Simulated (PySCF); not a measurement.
# IrN₆H₁₈ (+3): ligand-field states, part 2 of 3

PySCF 2.14.0. Atoms count from 0.

## 5. Ligand-field states: state-averaged CASSCF (bond length × 0.98)

Job settings and geometry (Å):

```
{"job": {"kind": "lf", "basis": {"metal": "x2c-TZVPall", "ligand": "x2c-SVPall"}, "nevpt": true, "reuse": true}, "charge": 3, "metal": "Ir", "open_shell": "d6"}
Ir     0.000000     0.000000     0.000000
N      0.000000     0.000000     2.067800
H      0.942357     0.000000     2.458137
H     -0.471179     0.816105     2.458137
H     -0.471179    -0.816105     2.458137
N      0.000000     0.000000    -2.067800
H     -0.942357     0.000000    -2.458137
H      0.471179     0.816105    -2.458137
H      0.471179    -0.816105    -2.458137
N      2.067800     0.000000     0.000000
H      2.458137     0.942357     0.000000
H      2.458137    -0.471179     0.816105
H      2.458137    -0.471179    -0.816105
N     -2.067800     0.000000     0.000000
H     -2.458137    -0.942357     0.000000
H     -2.458137     0.471179     0.816105
H     -2.458137     0.471179    -0.816105
N      0.000000     2.067800     0.000000
H      0.000000     2.458137     0.942357
H      0.816105     2.458137    -0.471179
H     -0.816105     2.458137    -0.471179
N     -0.000000    -2.067800     0.000000
H     -0.000000    -2.458137    -0.942357
H      0.816105    -2.458137     0.471179
H     -0.816105    -2.458137     0.471179
```

Level: state-averaged CASSCF of the metal d shell, SC-NEVPT2 on the averaged canonical orbitals, state-interaction spin-orbit coupling.

Output:

```text
basis functions 255, electrons 134, active (6e, 5o)
start from the orbitals of the previous structure
stage 1: DIIS on the effective Fock matrix, level shift 0.30
cycle   1  E = -18159.4644369017  dE = -1.816e+04  max|g| = 8.538e+01
cycle   2  E = -18162.3493976864  dE = -2.885e+00  max|g| = 3.274e-01
cycle   3  E = -18162.4267877239  dE = -7.739e-02  max|g| = 8.100e-02
cycle   4  E = -18162.4335506453  dE = -6.763e-03  max|g| = 2.565e-02
cycle   5  E = -18162.4349070582  dE = -1.356e-03  max|g| = 1.454e-02
cycle   6  E = -18162.4351323652  dE = -2.253e-04  max|g| = 6.931e-03
cycle   7  E = -18162.4351829067  dE = -5.054e-05  max|g| = 2.983e-03
cycle   8  E = -18162.4351961819  dE = -1.328e-05  max|g| = 1.509e-03
cycle   9  E = -18162.4351991625  dE = -2.981e-06  max|g| = 7.494e-04
cycle  10  E = -18162.4351997827  dE = -6.202e-07  max|g| = 3.673e-04
cycle  11  E = -18162.4351999215  dE = -1.388e-07  max|g| = 1.833e-04
cycle  12  E = -18162.4351999537  dE = -3.221e-08  max|g| = 8.819e-05
cycle  13  E = -18162.4351999602  dE = -6.556e-09  max|g| = 4.235e-05
cycle  14  E = -18162.4351999616  dE = -1.342e-09  max|g| = 1.975e-05
cycle  15  E = -18162.4351999618  dE = -2.801e-10  max|g| = 9.254e-06
converged average energy = -18162.4351999618

 mult deg   label        CASSCF/cm-1   NEVPT2/cm-1
   1   1   1Ag                 0.0           0.0
   3   1   3Ag             33684.9       41461.8
   3   2   3Eg             33870.7       41667.0
   3   1   3Ag             38692.4       45405.6
   3   2   3Eg             38891.8       45623.3
   1   1   1Ag             38785.3       46022.8
   1   2   1Eg             38965.6       46221.3
   1   1   1Ag             48325.4       53645.7
   1   2   1Eg             48491.5       53831.2
   5   1   5Ag             60146.4       76037.5
   5   2   5Eg             60573.6       76500.8
   3   2   3Eg             74033.8       87571.4
   3   1   3Ag             74200.6       87713.1
   3   1   3Ag             74093.9       87942.8
   3   2   3Eg             74394.7       88242.7
   3   2   3Eg             79204.7       91170.4
   3   1   3Ag             79284.9       91226.7
   3   2   3Eg             78109.2       91867.4
   3   2   3Eg             78475.5       92083.2
   3   1   3Ag             78688.8       92274.2
   1   1   1Ag             80218.6       93329.5
   1   2   1Eg             80525.1       93672.1
   1   2   1Eg             82105.8       94867.9
   1   1   1Ag             83223.6       95832.2
   1   1   1Ag             87518.1       98902.5
   1   2   1Eg             87634.3       99022.4
   1   1   1Ag             87972.2       99357.9
   1   2   1Eg             88233.7       99664.3
   1   1   1Ag             88504.0       99962.8
   3   1   3Ag             91639.5      100461.9
   3   2   3Eg             91919.1      100768.4
   3   1   3Ag             92385.7      104626.0
   1   2   1Eg             96849.6      106700.7
   1   2   1Eg            100921.8      109415.7
   1   1   1Ag            101176.4      109704.2
   1   2   1Eg            110325.8      118404.7
   5   2   5Eg            102819.7      123166.7
   1   1   1Ag            116781.3      124377.4
   3   2   3Eg            116444.0      134908.4
   3   1   3Ag            119464.4      138160.2
   3   2   3Eg            119664.7      138385.0
   3   2   3Eg            120344.6      138880.3
   3   1   3Ag            120576.0      139127.7
   3   1   3Ag            121291.6      139568.5
   3   2   3Eg            123692.4      140885.5
   3   1   3Ag            125813.0      142075.6
   1   2   1Eg            126322.9      143775.8
   1   1   1Ag            126504.7      143994.7
   1   1   1Ag            126522.1      144006.2
   1   1   1Ag            128699.1      145534.5
   1   2   1Eg            128946.1      145803.6
   1   2   1Eg            132955.5      146867.0
   1   1   1Ag            134658.2      148284.4
   3   1   3Ag            135752.6      150767.9
   3   2   3Eg            136024.9      151063.2
   3   2   3Eg            136728.0      151531.9
   3   1   3Ag            136904.2      151746.7
   1   2   1Eg            142337.1      156339.4
   1   1   1Ag            142550.0      156594.3
   1   1   1Ag            143725.8      158062.6

spin-orbit levels / cm-1
      0.00  x1  1Ag 0.96
  39355.44  x2  3Eg 0.47 3Ag 0.27 3Eg 0.15
  40148.27  x1  3Ag 0.61 3Eg 0.26 3Eg 0.06
  40176.32  x2  3Eg 0.70 3Ag 0.17 1Eg 0.04
  40810.36  x2  3Eg 0.29 3Eg 0.27 1Eg 0.18
  40872.99  x1  3Eg 0.39 3Ag 0.25 1Ag 0.20
  44984.18  x1  3Eg 0.63 3Ag 0.27 1Ag 0.04
  45541.09  x1  3Eg 0.59 3Ag 0.17 1Ag 0.14
  45639.22  x2  3Ag 0.28 3Eg 0.26 3Eg 0.22
  46925.09  x2  3Eg 0.46 3Ag 0.28 3Eg 0.17
  48186.05  x2  3Eg 0.51 3Ag 0.41 3Eg 0.06
  48204.19  x1  3Eg 0.91 3Ag 0.05
  48969.67  x1  3Ag 0.51 1Ag 0.45
  49101.53  x1  3Eg 0.74 1Ag 0.19 3Ag 0.04
  49177.05  x2  1Eg 0.64 3Eg 0.30 3Ag 0.04
  54861.70  x1  1Ag 0.93
  55035.47  x2  1Eg 0.93
  74205.07  x1  5Eg 0.53 5Ag 0.41
  74245.64  x2  5Eg 0.62 5Ag 0.33
  76769.89  x2  5Ag 0.71 5Eg 0.25
  77027.02  x2  5Eg 0.79 5Ag 0.17
  77082.74  x1  5Eg 0.97
  79496.06  x1  5Ag 0.51 5Eg 0.42
  79518.65  x2  5Eg 0.49 5Ag 0.44
  79588.54  x2  5Eg 0.69 5Ag 0.25
  79721.63  x1  5Eg 0.91
  79722.05  x1  5Eg 0.92
  85373.33  x2  3Eg 0.36 3Ag 0.17 3Eg 0.14
  87255.99  x2  3Ag 0.37 3Eg 0.33 3Eg 0.15
  87303.46  x1  3Eg 0.48 3Eg 0.30 3Ag 0.13
```

Wall time 37 s (1 thread of Arm Neoverse V2, shared host); peak memory 0.76 GiB.

Warnings kept with the result: strongly covalent, metal-shell active space is small for this complex.

In short:

| quantity | value |
| --- | --- |
| spin-orbit constant ζ | 3770 cm⁻¹ |

Powder susceptibility:

| T (K) | χT (cm³ K/mol) | μ(eff) |
| --- | --- | --- |
| 2 | 0.000 | 0.02 |
| 20 | 0.001 | 0.07 |
| 100 | 0.003 | 0.17 |
| 300 | 0.010 | 0.29 |

## 6. Ligand-field states: state-averaged CASSCF (bond length × 1.02)

Job settings and geometry (Å):

```
{"job": {"kind": "lf", "basis": {"metal": "x2c-TZVPall", "ligand": "x2c-SVPall"}, "nevpt": true, "reuse": true}, "charge": 3, "metal": "Ir", "open_shell": "d6"}
Ir     0.000000     0.000000     0.000000
N      0.000000     0.000000     2.152200
H      0.942357     0.000000     2.542537
H     -0.471179     0.816105     2.542537
H     -0.471179    -0.816105     2.542537
N      0.000000     0.000000    -2.152200
H     -0.942357     0.000000    -2.542537
H      0.471179     0.816105    -2.542537
H      0.471179    -0.816105    -2.542537
N      2.152200     0.000000     0.000000
H      2.542537     0.942357     0.000000
H      2.542537    -0.471179     0.816105
H      2.542537    -0.471179    -0.816105
N     -2.152200     0.000000     0.000000
H     -2.542537    -0.942357     0.000000
H     -2.542537     0.471179     0.816105
H     -2.542537     0.471179    -0.816105
N      0.000000     2.152200     0.000000
H      0.000000     2.542537     0.942357
H      0.816105     2.542537    -0.471179
H     -0.816105     2.542537    -0.471179
N     -0.000000    -2.152200     0.000000
H     -0.000000    -2.542537    -0.942357
H      0.816105    -2.542537     0.471179
H     -0.816105    -2.542537     0.471179
```

Method: state-averaged CASSCF of the metal d shell, SC-NEVPT2 on the averaged canonical orbitals, state-interaction spin-orbit coupling.

Output:

```text
basis functions 255, electrons 134, active (6e, 5o)
start from the orbitals of the previous structure
stage 1: DIIS on the effective Fock matrix, level shift 0.30
cycle   1  E = -18159.1950309148  dE = -1.816e+04  max|g| = 8.093e+01
cycle   2  E = -18162.4185390137  dE = -3.224e+00  max|g| = 2.819e-01
cycle   3  E = -18162.5185743854  dE = -1.000e-01  max|g| = 1.032e-01
cycle   4  E = -18162.5282160196  dE = -9.642e-03  max|g| = 3.848e-02
cycle   5  E = -18162.5303070367  dE = -2.091e-03  max|g| = 1.974e-02
cycle   6  E = -18162.5306925610  dE = -3.855e-04  max|g| = 8.567e-03
cycle   7  E = -18162.5307806172  dE = -8.806e-05  max|g| = 4.197e-03
cycle   8  E = -18162.5308036386  dE = -2.302e-05  max|g| = 2.123e-03
cycle   9  E = -18162.5308087509  dE = -5.112e-06  max|g| = 1.063e-03
cycle  10  E = -18162.5308097983  dE = -1.047e-06  max|g| = 5.161e-04
cycle  11  E = -18162.5308100346  dE = -2.363e-07  max|g| = 2.404e-04
cycle  12  E = -18162.5308100910  dE = -5.638e-08  max|g| = 1.195e-04
cycle  13  E = -18162.5308101035  dE = -1.253e-08  max|g| = 5.449e-05
cycle  14  E = -18162.5308101061  dE = -2.550e-09  max|g| = 2.564e-05
cycle  15  E = -18162.5308101066  dE = -5.639e-10  max|g| = 1.225e-05
cycle  16  E = -18162.5308101068  dE = -1.273e-10  max|g| = 5.623e-06
converged average energy = -18162.5308101068

 mult deg   label        CASSCF/cm-1   NEVPT2/cm-1
   1   1   1Ag                 0.0           0.0
   3   1   3Ag             26120.5       34141.5
   3   2   3Eg             26257.2       34296.5
   3   1   3Ag             31052.0       38191.0
   3   2   3Eg             31197.6       38351.6
   1   1   1Ag             31462.9       38935.2
   1   2   1Eg             31594.3       39083.7
   1   1   1Ag             40942.3       46749.1
   1   2   1Eg             41066.5       46887.6
   5   1   5Ag             44988.4       61160.8
   5   2   5Eg             45299.5       61507.5
   3   2   3Eg             59115.0       73000.7
   3   1   3Ag             59228.5       73104.5
   3   1   3Ag             59375.7       73489.0
   3   2   3Eg             59577.0       73703.1
   3   2   3Eg             64465.3       76752.6
   3   1   3Ag             64516.5       76792.3
   3   2   3Eg             63328.7       77427.3
   3   2   3Eg             63585.1       77571.5
   3   1   3Ag             63733.3       77679.3
   1   1   1Ag             65731.5       79088.6
   1   2   1Eg             65944.8       79338.9
   1   2   1Eg             67340.1       80450.4
   1   1   1Ag             68483.4       81439.5
   1   1   1Ag             72973.7       84711.3
   1   2   1Eg             73056.4       84817.1
   1   1   1Ag             73171.7       85102.6
   1   2   1Eg             73359.1       85310.3
   1   1   1Ag             73701.5       85698.9
   3   1   3Ag             76863.2       86407.7
   3   2   3Eg             77061.3       86628.3
   3   1   3Ag             77231.7       90283.8
   1   2   1Eg             82135.5       92625.4
   1   2   1Eg             85955.0       95432.4
   1   1   1Ag             86139.6       95648.2
   5   2   5Eg             80223.3      100960.0
   1   2   1Eg             94408.1      104782.1
   1   1   1Ag            100409.3      110940.3
   3   2   3Eg             94317.6      113131.9
   3   1   3Ag             97386.6      116406.9
   3   2   3Eg             97532.7      116574.2
   3   2   3Eg             98258.1      117143.3
   3   1   3Ag             98428.0      117331.6
   3   1   3Ag             99121.0      117811.6
   3   2   3Eg            101662.9      119186.0
   3   1   3Ag            104466.0      120684.3
   1   2   1Eg            104632.6      122189.8
   1   1   1Ag            104769.7      122348.3
   1   1   1Ag            104669.3      122467.5
   1   1   1Ag            107028.8      124092.3
   1   2   1Eg            107209.2      124296.8
   1   2   1Eg            112781.0      125408.1
   1   1   1Ag            114290.5      126586.5
   3   1   3Ag            114082.5      129538.3
   3   2   3Eg            114281.0      129761.0
   3   2   3Eg            114967.9      130298.3
   3   1   3Ag            115096.0      130458.5
   1   2   1Eg            120836.2      135268.9
   1   1   1Ag            120989.0      135457.2
   1   1   1Ag            121748.5      137040.1

spin-orbit levels / cm-1
      0.00  x1  1Ag 0.94 3Eg 0.04
  32017.73  x2  3Eg 0.47 3Ag 0.26 3Eg 0.15
  32880.29  x1  3Ag 0.60 3Eg 0.27 3Eg 0.06
  32902.79  x2  3Eg 0.70 3Ag 0.17 1Eg 0.04
  33489.84  x2  3Eg 0.30 3Eg 0.25 1Eg 0.18
  33538.69  x1  3Eg 0.38 3Ag 0.25 1Ag 0.19
  37918.90  x1  3Eg 0.59 3Ag 0.27 1Ag 0.06
  38418.72  x1  3Eg 0.58 3Ag 0.18 1Ag 0.13
  38491.47  x2  3Ag 0.27 3Eg 0.26 3Eg 0.22
  39841.17  x2  3Eg 0.46 3Ag 0.27 3Eg 0.17
  41192.03  x2  3Eg 0.49 3Ag 0.42 3Eg 0.05
  41209.03  x1  3Eg 0.91 3Ag 0.04
  42125.77  x1  3Ag 0.53 1Ag 0.37 3Eg 0.08
  42212.99  x1  3Eg 0.69 1Ag 0.27
  42283.89  x2  1Eg 0.64 3Eg 0.28 3Ag 0.05
  48058.80  x1  1Ag 0.92
  48186.86  x2  1Eg 0.92 3Eg 0.03
  59556.71  x1  5Eg 0.54 5Ag 0.40 3Ag 0.03
  59585.50  x2  5Eg 0.62 5Ag 0.31 3Ag 0.03
  62262.21  x2  5Ag 0.69 5Eg 0.27
  62462.55  x2  5Eg 0.78 5Ag 0.16
  62486.48  x1  5Eg 0.96
  65025.68  x1  5Ag 0.47 5Eg 0.45
  65033.91  x2  5Eg 0.52 5Ag 0.41
  65086.52  x2  5Eg 0.61 5Ag 0.30
  65208.33  x1  5Eg 0.91
  65223.43  x1  5Eg 0.85 5Ag 0.05 3Eg 0.03
  70959.00  x2  3Eg 0.35 3Ag 0.17 3Eg 0.14
  72999.89  x2  3Ag 0.34 3Eg 0.32 3Eg 0.19
  73049.23  x1  3Eg 0.53 3Eg 0.22 3Ag 0.16
```

Wall time 38 s (1 thread of Arm Neoverse V2, shared host); peak memory 0.77 GiB.

Warnings kept with the result: strongly covalent, metal-shell active space is small for this complex.

From this job:

| quantity | value |
| --- | --- |
| spin-orbit constant ζ | 3797 cm⁻¹ |

Powder susceptibility:

| T (K) | χT (cm³ K/mol) | μ(eff) |
| --- | --- | --- |
| 2 | 0.000 | 0.03 |
| 20 | 0.001 | 0.09 |
| 100 | 0.005 | 0.20 |
| 300 | 0.014 | 0.34 |

## 7. Ligand-field states: state-averaged CASSCF (bond length × 1.05)

Job settings and geometry (Å):

```
{"job": {"kind": "lf", "basis": {"metal": "x2c-TZVPall", "ligand": "x2c-SVPall"}, "nevpt": true, "reuse": true}, "charge": 3, "metal": "Ir", "open_shell": "d6"}
Ir     0.000000     0.000000     0.000000
N      0.000000     0.000000     2.215500
H      0.942357     0.000000     2.605837
H     -0.471179     0.816105     2.605837
H     -0.471179    -0.816105     2.605837
N      0.000000     0.000000    -2.215500
H     -0.942357     0.000000    -2.605837
H      0.471179     0.816105    -2.605837
H      0.471179    -0.816105    -2.605837
N      2.215500     0.000000     0.000000
H      2.605837     0.942357     0.000000
H      2.605837    -0.471179     0.816105
H      2.605837    -0.471179    -0.816105
N     -2.215500     0.000000     0.000000
H     -2.605837    -0.942357     0.000000
H     -2.605837     0.471179     0.816105
H     -2.605837     0.471179    -0.816105
N      0.000000     2.215500     0.000000
H      0.000000     2.605837     0.942357
H      0.816105     2.605837    -0.471179
H     -0.816105     2.605837    -0.471179
N     -0.000000    -2.215500     0.000000
H     -0.000000    -2.605837    -0.942357
H      0.816105    -2.605837     0.471179
H     -0.816105    -2.605837     0.471179
```

With the program's defaults for keys left out, this is: state-averaged CASSCF of the metal d shell, SC-NEVPT2 on the averaged canonical orbitals, state-interaction spin-orbit coupling.

Output:

```text
basis functions 255, electrons 134, active (6e, 5o)
start from the orbitals of the previous structure
stage 1: DIIS on the effective Fock matrix, level shift 0.30
cycle   1  E = -18161.2625510247  dE = -1.816e+04  max|g| = 4.670e+01
cycle   2  E = -18162.5290610389  dE = -1.267e+00  max|g| = 2.220e-01
cycle   3  E = -18162.5715433790  dE = -4.248e-02  max|g| = 7.006e-02
cycle   4  E = -18162.5760397708  dE = -4.496e-03  max|g| = 2.923e-02
cycle   5  E = -18162.5768164131  dE = -7.766e-04  max|g| = 1.429e-02
cycle   6  E = -18162.5769988974  dE = -1.825e-04  max|g| = 5.786e-03
cycle   7  E = -18162.5770422464  dE = -4.335e-05  max|g| = 2.878e-03
cycle   8  E = -18162.5770535149  dE = -1.127e-05  max|g| = 1.505e-03
cycle   9  E = -18162.5770558837  dE = -2.369e-06  max|g| = 7.503e-04
cycle  10  E = -18162.5770563753  dE = -4.916e-07  max|g| = 3.685e-04
cycle  11  E = -18162.5770564893  dE = -1.140e-07  max|g| = 1.674e-04
cycle  12  E = -18162.5770565180  dE = -2.871e-08  max|g| = 8.053e-05
cycle  13  E = -18162.5770565245  dE = -6.519e-09  max|g| = 3.855e-05
cycle  14  E = -18162.5770565259  dE = -1.313e-09  max|g| = 1.825e-05
cycle  15  E = -18162.5770565262  dE = -3.092e-10  max|g| = 8.510e-06
converged average energy = -18162.5770565262

 mult deg   label        CASSCF/cm-1   NEVPT2/cm-1
   1   1   1Ag                 0.0           0.0
   3   1   3Ag             21346.6       29525.4
   3   2   3Eg             21452.4       29647.7
   3   1   3Ag             26191.9       33635.1
   3   2   3Eg             26304.5       33759.7
   1   1   1Ag             26853.1       34477.7
   1   2   1Eg             26954.1       34594.2
   1   1   1Ag             36221.4       42404.7
   1   2   1Eg             36319.4       42512.3
   5   1   5Ag             35446.4       51775.0
   5   2   5Eg             35686.2       52047.2
   3   2   3Eg             49707.3       63803.3
   3   1   3Ag             49791.2       63882.3
   3   1   3Ag             50108.6       64372.7
   3   2   3Eg             50254.3       64533.7
   3   2   3Eg             55194.0       67663.3
   3   1   3Ag             55228.6       67691.3
   3   2   3Eg             54010.2       68296.2
   3   2   3Eg             54190.6       68429.6
   3   1   3Ag             54291.2       68460.4
   1   1   1Ag             56627.0       70105.0
   1   2   1Eg             56785.0       70298.3
   1   2   1Eg             58028.9       71348.2
   1   1   1Ag             59188.2       72354.7
   1   1   1Ag             63812.2       75766.0
   1   2   1Eg             63834.0       75965.5
   1   1   1Ag             63786.9       76085.9
   1   2   1Eg             63971.1       76130.5
   1   1   1Ag             64339.6       76701.6
   3   2   3Eg             67625.8       77710.4
   3   1   3Ag             67488.3       78631.4
   3   1   3Ag             67454.4       80090.7
   1   2   1Eg             72786.6       83732.8
   1   2   1Eg             76359.6       86615.7
   1   1   1Ag             76501.2       86785.1
   5   2   5Eg             65975.8       86920.3
   1   2   1Eg             83749.7       95917.5
   3   2   3Eg             80372.1       99369.7
   1   1   1Ag             89188.5      101951.3
   3   1   3Ag             83492.5      102642.1
   3   2   3Eg             83605.8      102772.8
   3   2   3Eg             84342.8      103406.4
   3   1   3Ag             84474.2      103555.9
   3   1   3Ag             85141.5      104061.7
   3   2   3Eg             87782.2      105472.3
   3   1   3Ag             91235.8      107252.5
   1   2   1Eg             91062.2      108494.7
   1   1   1Ag             91165.4      108617.3
   1   1   1Ag             90935.7      108851.9
   1   1   1Ag             93405.1      110552.6
   1   2   1Eg             93543.5      110714.5
   1   2   1Eg            100697.1      112090.2
   1   1   1Ag            102133.1      113303.8
   3   1   3Ag            100453.8      116135.1
   3   2   3Eg            100607.1      116311.4
   3   2   3Eg            101233.0      116900.4
   3   1   3Ag            101331.7      117025.4
   1   2   1Eg            107305.8      121967.5
   1   1   1Ag            107422.3      122110.6
   1   1   1Ag            107701.5      123745.5

spin-orbit levels / cm-1
      0.00  x1  1Ag 0.93 3Eg 0.05
  27399.37  x2  3Eg 0.46 3Ag 0.25 3Eg 0.15
  28319.13  x1  3Ag 0.59 3Eg 0.27 3Eg 0.06
  28338.51  x2  3Eg 0.69 3Ag 0.17 1Eg 0.04
  28865.76  x2  3Eg 0.30 3Eg 0.24 1Eg 0.18
  28905.32  x1  3Eg 0.38 3Ag 0.25 1Ag 0.19
  33490.54  x1  3Eg 0.56 3Ag 0.26 1Ag 0.07
  33942.80  x1  3Eg 0.57 3Ag 0.18 1Ag 0.13
  33999.31  x2  3Ag 0.27 3Eg 0.26 3Eg 0.22
  35402.19  x2  3Eg 0.46 3Ag 0.26 3Eg 0.17
  36798.96  x2  3Eg 0.47 3Ag 0.43 3Eg 0.05
  36811.98  x1  3Eg 0.90 3Ag 0.04
  37860.69  x1  3Ag 0.53 1Ag 0.30 3Eg 0.14
  37925.28  x1  3Eg 0.62 1Ag 0.34
  37987.62  x2  1Eg 0.64 3Eg 0.27 3Ag 0.05
  43780.64  x1  1Ag 0.90
  43881.40  x2  1Eg 0.90 3Eg 0.03
  50358.14  x1  5Eg 0.54 5Ag 0.38
  50384.37  x2  5Eg 0.62 5Ag 0.30
  53214.61  x2  5Ag 0.66 5Eg 0.28
  53382.68  x2  5Eg 0.77 5Ag 0.16
  53383.73  x1  5Eg 0.95
  55983.68  x2  5Eg 0.57 5Ag 0.35
  55986.28  x1  5Eg 0.53 5Ag 0.39
  56059.73  x2  5Eg 0.53 5Ag 0.37
  56162.93  x1  5Eg 0.89 3Eg 0.04 3Eg 0.03
  56216.40  x1  5Eg 0.74 5Ag 0.13 3Eg 0.04
  61909.62  x2  3Eg 0.34 3Ag 0.17 3Eg 0.14
  64033.36  x2  3Ag 0.32 3Eg 0.31 3Eg 0.21
  64075.84  x1  3Eg 0.55 3Ag 0.17 3Eg 0.17
```

Run time: 37 s. Hardware: 1 thread of Arm Neoverse V2, shared host; peak memory 0.78 GiB.

Warnings kept with the result: strongly covalent, metal-shell active space is small for this complex.

From this job:

| quantity | value |
| --- | --- |
| spin-orbit constant ζ | 3815 cm⁻¹ |

Powder susceptibility:

| T (K) | χT (cm³ K/mol) | μ(eff) |
| --- | --- | --- |
| 2 | 0.000 | 0.03 |
| 20 | 0.001 | 0.10 |
| 100 | 0.006 | 0.22 |
| 300 | 0.018 | 0.38 |

(Continued in part 3 of 3.)
